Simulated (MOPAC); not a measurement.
**CH4ClFOSn (SMILES [CH3][Sn]([OH])([F])[Cl]) at MNDO**

What is the adiabatic ionisation energy of CH4ClFOSn at MNDO? 

The calculation is run with MOPAC 23.2.5.

3 further runs of the same task are left out: 3 set aside as unsound or not needed.

## Step 1: The structure to begin with

The species is CH4ClFOSn (9 atoms), meant as a singlet with charge 0. As SMILES, `[CH3][Sn]([OH])([F])[Cl]`. All atoms were displaced at random from a relaxed shape. The run starts from this shape.

Bond lengths: C1–Sn2 2.105 Å, Sn2–O3 1.924 Å, Sn2–F4 1.918 Å, Sn2–Cl5 2.308 Å, C1–H6 1.081 Å, C1–H7 1.072 Å, C1–H8 1.096 Å, O3–H9 0.972 Å. Some angles: C1–Sn2–O3 112.8°, C1–Sn2–F4 110.5°, C1–Sn2–Cl5 114.9°, O3–Sn2–F4 106.5°, O3–Sn2–Cl5 108.5°, F4–Sn2–Cl5 102.9°, Sn2–C1–H6 109.4°, Sn2–C1–H7 109.5°, Sn2–C1–H8 107.9°, Sn2–O3–H9 114.9°.

## Step 2: A geometry optimisation at MNDO

run.mop

```
GRADIENTS GNORM=0.01 MULLIK CYCLES=300 DISP MNDO AUX(PRECISION=6) THREADS=1
job CH4ClFOSn
[CH3][Sn]([OH])([F])[Cl]
C -1.481124 1 0.008301 1 -0.295970 1
Sn 0.613102 1 0.106628 1 -0.107409 1
O 1.269251 1 -0.858251 1 1.422664 1
F 1.462369 1 -0.665435 1 -1.643542 1
Cl 1.485305 1 2.242924 1 -0.054212 1
H -1.919991 1 0.911730 1 0.102953 1
H -1.742825 1 -0.113356 1 -1.328773 1
H -1.827283 1 -0.876813 1 0.250712 1
H 2.227344 1 -0.785797 1 1.572198 1
```

The run is started by

```bash
$ mopac run.mop
```

run.out:

```text
MOPAC v23.2.5
MNDO CALCULATION RESULTS

 *  MNDO       - The MNDO Hamiltonian to be used
 *  THREADS=1  - MULTI-THREADING NOT USED
 *  CYCLES=    - DO A MAXIMUM OF 300 STEPS
 *  GNORM      - EXIT WHEN GRADIENT NORM DROPS BELOW 0.010
 *  AUX        - OUTPUT AUXILIARY INFORMATION
 *  GRADIENTS  - ALL GRADIENTS TO BE PRINTED
 *  DISP       - PRINT DISPERSION AND HYDROGEN BOND ENERGIES
 *  MULLIK     - THE MULLIKEN ANALYSIS TO BE PERFORMED
GRADIENTS GNORM=0.01 MULLIK CYCLES=300 DISP MNDO AUX(PRECISION=6) THREADS=1
 job CH4ClFOSn
 [CH3][Sn]([OH])([F])[Cl]
   ATOM   CHEMICAL          X               Y               Z
  NUMBER   SYMBOL      (ANGSTROMS)     (ANGSTROMS)     (ANGSTROMS)

     1       C         -1.48112400  *   0.00830100  *  -0.29597000  *
     2      Sn          0.61310200  *   0.10662800  *  -0.10740900  *
     3       O          1.26925100  *  -0.85825100  *   1.42266400  *
     4       F          1.46236900  *  -0.66543500  *  -1.64354200  *
     5      Cl          1.48530500  *   2.24292400  *  -0.05421200  *
     6       H         -1.91999100  *   0.91173000  *   0.10295300  *
     7       H         -1.74282500  *  -0.11335600  *  -1.32877300  *
     8       H         -1.82728300  *  -0.87681300  *   0.25071200  *
     9       H          2.22734400  *  -0.78579700  *   1.57219800  *

          CARTESIAN COORDINATES

    NO.       ATOM           X           Y           Z

     1         C         -1.4811      0.0083     -0.2960
     2        Sn          0.6131      0.1066     -0.1074
     3         O          1.2693     -0.8583      1.4227
     4         F          1.4624     -0.6654     -1.6435
     5        Cl          1.4853      2.2429     -0.0542
     6         H         -1.9200      0.9117      0.1030
     7         H         -1.7428     -0.1134     -1.3288
     8         H         -1.8273     -0.8768      0.2507
     9         H          2.2273     -0.7858      1.5722

           Empirical Formula: C H4 O Sn F Cl  =     9 atoms

      MOLECULAR POINT GROUP   :   C1

      RHF CALCULATION, NO. OF DOUBLY OCCUPIED LEVELS = 16

          Geometry optimization using EF

          DIAGONAL MATRIX USED AS START HESSIAN

 CYCLE:     1 TIME:   0.008 TIME LEFT:  2.00D  GRAD.:    97.157 HEAT: -105.8607
 CYCLE:     2 TIME:   0.008 TIME LEFT:  2.00D  GRAD.:    99.730 HEAT: -106.1321
 CYCLE:     3 TIME:   0.000 TIME LEFT:  2.00D  GRAD.:    72.329 HEAT: -106.9346
 CYCLE:     4 TIME:   0.008 TIME LEFT:  2.00D  GRAD.:    51.058 HEAT: -107.9556
 CYCLE:     5 TIME:   0.008 TIME LEFT:  2.00D  GRAD.:    38.298 HEAT: -108.0278
 CYCLE:     6 TIME:   0.000 TIME LEFT:  2.00D  GRAD.:    26.156 HEAT: -108.4133
 CYCLE:     7 TIME:   0.008 TIME LEFT:  2.00D  GRAD.:    11.350 HEAT: -108.5564
 CYCLE:     8 TIME:   0.000 TIME LEFT:  2.00D  GRAD.:     7.972 HEAT: -108.5859
 CYCLE:     9 TIME:   0.008 TIME LEFT:  2.00D  GRAD.:     7.467 HEAT: -108.6135
 CYCLE:    10 TIME:   0.000 TIME LEFT:  2.00D  GRAD.:     7.068 HEAT: -108.6291
[... 100 lines of further cycles ...]
 CYCLE:   111 TIME:   0.008 TIME LEFT:  2.00D  GRAD.:     1.010 HEAT: -108.7543
 CYCLE:   112 TIME:   0.008 TIME LEFT:  2.00D  GRAD.:     0.271 HEAT: -108.7570
 CYCLE:   113 TIME:   0.008 TIME LEFT:  2.00D  GRAD.:     0.228 HEAT: -108.7570
 CYCLE:   114 TIME:   0.000 TIME LEFT:  2.00D  GRAD.:     0.264 HEAT: -108.7570
 CYCLE:   115 TIME:   0.008 TIME LEFT:  2.00D  GRAD.:     2.339 HEAT: -108.7550
 CYCLE:   116 TIME:   0.000 TIME LEFT:  2.00D  GRAD.:     0.288 HEAT: -108.7563
 CYCLE:   117 TIME:   0.008 TIME LEFT:  2.00D  GRAD.:     0.458 HEAT: -108.7561
 CYCLE:   118 TIME:   0.000 TIME LEFT:  2.00D  GRAD.:     0.429 HEAT: -108.7565
 CYCLE:   119 TIME:   0.008 TIME LEFT:  2.00D  GRAD.:     0.602 HEAT: -108.7564
 CYCLE:   120 TIME:   0.000 TIME LEFT:  2.00D  GRAD.:     0.150 HEAT: -108.7569

 HEAT OF FORMATION IS ESSENTIALLY STATIONARY

 -------------------------------------------------------------------------------
 GRADIENTS GNORM=0.01 MULLIK CYCLES=300 DISP MNDO AUX(PRECISION=6) THREADS=1
 job CH4ClFOSn
 [CH3][Sn]([OH])([F])[Cl]

     GEOMETRY OPTIMISED USING EIGENVECTOR FOLLOWING (EF).
     SCF FIELD WAS ACHIEVED

                              MNDO CALCULATION

          FINAL HEAT OF FORMATION =       -108.75687 KCAL/MOL =    -455.03876 KJ/MOL

          TOTAL ENERGY            =     -33139.70709 KCAL/MOL = ELECTRONIC ENERGY + CORE-CORE REPULSION
          ENERGY OF ATOMS         =      33030.95022 KCAL/MOL
                              SUM =       -108.75687 KCAL/MOL
          DISPERSION ENERGY       =          0.00000 KCAL/MOL
                              SUM =       -108.75687 KCAL/MOL = FINAL HEAT OF FORMATION

          TOTAL ENERGY            =      -1437.07371 EV
          ELECTRONIC ENERGY       =      -3507.14740 EV
          CORE-CORE REPULSION     =       2070.07368 EV
          COSMO AREA              =        136.48 SQUARE ANGSTROMS
          COSMO VOLUME            =        127.92 CUBIC ANGSTROMS

          GRADIENT NORM           =          0.14963          =       0.04988 PER ATOM
          IONIZATION POTENTIAL    =         12.258669 EV
          HOMO LUMO ENERGIES (EV) =        -12.259 -2.661
          NO. OF FILLED LEVELS    =         16
          MOLECULAR WEIGHT        =        205.1834         POINT GROUP:  C1

          MOLECULAR DIMENSIONS (Angstroms)

            Atom       Atom       Distance
            H     9    H     7     4.99256
            H     8   Cl     5     4.14528
            H     6    F     4     3.60252

          SCF CALCULATIONS        =        137

          WALL-CLOCK TIME         =      0.484 SECONDS
          COMPUTATION TIME        =      0.315 SECONDS

       FINAL  POINT  AND  DERIVATIVES

   PARAMETER     ATOM    TYPE            VALUE        GRADIENT
      1          1  C    CARTESIAN X    -1.492274     -0.006095  KCAL/ANGSTROM
      2          1  C    CARTESIAN Y     0.020757     -0.006919  KCAL/ANGSTROM
      3          1  C    CARTESIAN Z    -0.307520      0.019041  KCAL/ANGSTROM
      4          2 Sn    CARTESIAN X     0.589220      0.005050  KCAL/ANGSTROM
      5          2 Sn    CARTESIAN Y     0.120263     -0.018876  KCAL/ANGSTROM
      6          2 Sn    CARTESIAN Z    -0.120016     -0.009732  KCAL/ANGSTROM
      7          3  O    CARTESIAN X     1.326345      0.024922  KCAL/ANGSTROM
      8          3  O    CARTESIAN Y    -0.855737     -0.015673  KCAL/ANGSTROM
      9          3  O    CARTESIAN Z     1.422004     -0.012276  KCAL/ANGSTROM
     10          4  F    CARTESIAN X     1.487286      0.003533  KCAL/ANGSTROM
     11          4  F    CARTESIAN Y    -0.718436      0.024123  KCAL/ANGSTROM
     12          4  F    CARTESIAN Z    -1.565397     -0.013785  KCAL/ANGSTROM
     13          5 Cl    CARTESIAN X     1.468791     -0.005346  KCAL/ANGSTROM
     14          5 Cl    CARTESIAN Y     2.247887      0.001593  KCAL/ANGSTROM
     15          5 Cl    CARTESIAN Z    -0.058514      0.040785  KCAL/ANGSTROM
     16          6  H    CARTESIAN X    -1.923270     -0.000955  KCAL/ANGSTROM
     17          6  H    CARTESIAN Y     0.883931      0.035992  KCAL/ANGSTROM
     18          6  H    CARTESIAN Z     0.220712     -0.069394  KCAL/ANGSTROM
     19          7  H    CARTESIAN X    -1.734156      0.014077  KCAL/ANGSTROM
     20          7  H    CARTESIAN Y     0.047720     -0.072900  KCAL/ANGSTROM
     21          7  H    CARTESIAN Z    -1.380530     -0.003384  KCAL/ANGSTROM
     22          8  H    CARTESIAN X    -1.806663     -0.011889  KCAL/ANGSTROM
     23          8  H    CARTESIAN Y    -0.928672      0.045280  KCAL/ANGSTROM
     24          8  H    CARTESIAN Z     0.152588      0.058703  KCAL/ANGSTROM
     25          9  H    CARTESIAN X     2.261259     -0.023297  KCAL/ANGSTROM
     26          9  H    CARTESIAN Y    -0.867509      0.007379  KCAL/ANGSTROM
     27          9  H    CARTESIAN Z     1.469844     -0.009958  KCAL/ANGSTROM

   ATOM   CHEMICAL          X               Y               Z
  NUMBER   SYMBOL      (ANGSTROMS)     (ANGSTROMS)     (ANGSTROMS)

     1       C         -1.49227380  *   0.02075653  *  -0.30752018  *
     2      Sn          0.58922017  *   0.12026280  *  -0.12001580  *
     3       O          1.32634517  *  -0.85573703  *   1.42200406  *
     4       F          1.48728637  *  -0.71843569  *  -1.56539685  *
     5      Cl          1.46879146  *   2.24788688  *  -0.05851414  *
     6       H         -1.92327033  *   0.88393091  *   0.22071232  *
     7       H         -1.73415568  *   0.04771964  *  -1.38052997  *
     8       H         -1.80666331  *  -0.92867170  *   0.15258812  *
     9       H          2.26125928  *  -0.86750868  *   1.46984422  *

                             CARTESIAN COORDINATES

   1    C       -1.492273805     0.020756526    -0.307520183
   2   Sn        0.589220171     0.120262796    -0.120015796
   3    O        1.326345167    -0.855737030     1.422004061
   4    F        1.487286369    -0.718435693    -1.565396847
   5   Cl        1.468791457     2.247886875    -0.058514145
   6    H       -1.923270325     0.883930913     0.220712316
   7    H       -1.734155684     0.047719637    -1.380529973
   8    H       -1.806663313    -0.928671696     0.152588119
   9    H        2.261259282    -0.867508680     1.469844224

           Empirical Formula: C H4 O Sn F Cl  =     9 atoms

      MOLECULAR POINT GROUP   :   C1

                  EIGENVALUES
 -41.61721 -39.07881 -32.18266 -24.86802 -19.68816 -17.44973 -15.92564 -15.63287
 -14.97487 -14.80540 -14.23797 -13.29410 -13.04369 -12.63059 -12.34194 -12.25867
  -2.66125   0.60878   1.73666   2.18996   2.85520   2.92084   4.14894   6.20260

              NET ATOMIC CHARGES AND DIPOLE CONTRIBUTIONS

  ATOM NO.   TYPE          CHARGE      No. of ELECS.   s-Pop       p-Pop
    1          C           0.078905        3.9211     1.24375     2.67735
    2         Sn           0.799135        3.2009     1.40061     1.80025
    3          O          -0.432099        6.4321     1.82481     4.60729
    4          F          -0.444875        7.4449     1.88618     5.55870
    5         Cl          -0.308454        7.3085     1.98506     5.32339
    6          H           0.038929        0.9611     0.96107
    7          H           0.037835        0.9622     0.96217
    8          H           0.040473        0.9595     0.95953
    9          H           0.190151        0.8098     0.80985
 DIPOLE           X         Y         Z       TOTAL
 POINT-CHG.    -5.372    -0.349     1.066     5.487
 HYBRID         1.786    -0.211    -0.448     1.854
 SUM           -3.585    -0.560     0.617     3.681

          ATOMIC ORBITAL ELECTRON POPULATIONS

     Atom    s        px        py        pz
    1  C   1.24375   0.76480   0.95698   0.95557
    2 Sn   1.40061   0.72364   0.56701   0.50960
    3  O   1.82481   1.24642   1.77998   1.58089
    4  F   1.88618   1.89862   1.88736   1.77272
    5 Cl   1.98506   1.89827   1.44768   1.97743
    6  H   0.96107
    7  H   0.96217
    8  H   0.95953
    9  H   0.80985

           MULLIKEN POPULATION ANALYSIS

        MULLIKEN POPULATIONS AND CHARGES

      NO.  ATOM   POPULATION      CHARGE
        1    C     4.036891     -0.036891
        2   Sn     3.063725      0.936275
        3    O     6.509751     -0.509751
        4    F     7.490885     -0.490885
        5   Cl     7.347285     -0.347285
        6    H     0.928598      0.071402
        7    H     0.930275      0.069725
        8    H     0.927415      0.072585
        9    H     0.765176      0.234824

 *                    *
 * JOB ENDED NORMALLY *
 *                    *

 TOTAL JOB TIME:             0.49 SECONDS

 == MOPAC DONE ==
```

It took 0.52 s on 1 thread of Arm Neoverse N1, shared host.

Step by step:

```tsv
step	energy from the first frame kept (eV)	largest force (eV/Å)
0	0.0000	2.7312
5	-0.1107	0.7095
10	-0.1209	0.1153
15	-0.1230	0.0320
20	-0.1242	0.0817
25	-0.1245	0.0148
30	-0.1247	0.0125
35	-0.1246	0.0383
40	-0.1249	0.0076
45	-0.1249	0.0054
50	-0.1250	0.0058
55	-0.1250	0.0040
60	-0.1250	0.0037
65	-0.1250	0.0034
70	-0.1250	0.0034
75	-0.1255	0.0054
80	-0.1255	0.0035
85	-0.1256	0.0033
90	-0.1256	0.0033
95	-0.1256	0.0033
100	-0.1256	0.0080
105	-0.1256	0.0110
110	-0.1255	0.0225
115	-0.1256	0.0067
119	-0.1256	0.0034
```

After the run. Bond lengths: C1–Sn2 2.092 Å, Sn2–O3 1.968 Å, Sn2–F4 1.897 Å, Sn2–Cl5 2.303 Å, C1–H6 1.100 Å, C1–H7 1.100 Å, C1–H8 1.101 Å, O3–H9 0.936 Å. Some angles: C1–Sn2–O3 114.8°, C1–Sn2–F4 112.4°, C1–Sn2–Cl5 115.2°, O3–Sn2–F4 101.6°, O3–Sn2–Cl5 107.1°, F4–Sn2–Cl5 104.4°, Sn2–C1–H6 108.0°, Sn2–C1–H7 107.8°, Sn2–C1–H8 106.7°, Sn2–O3–H9 114.9°.

(Continued in part 2 of 2.)
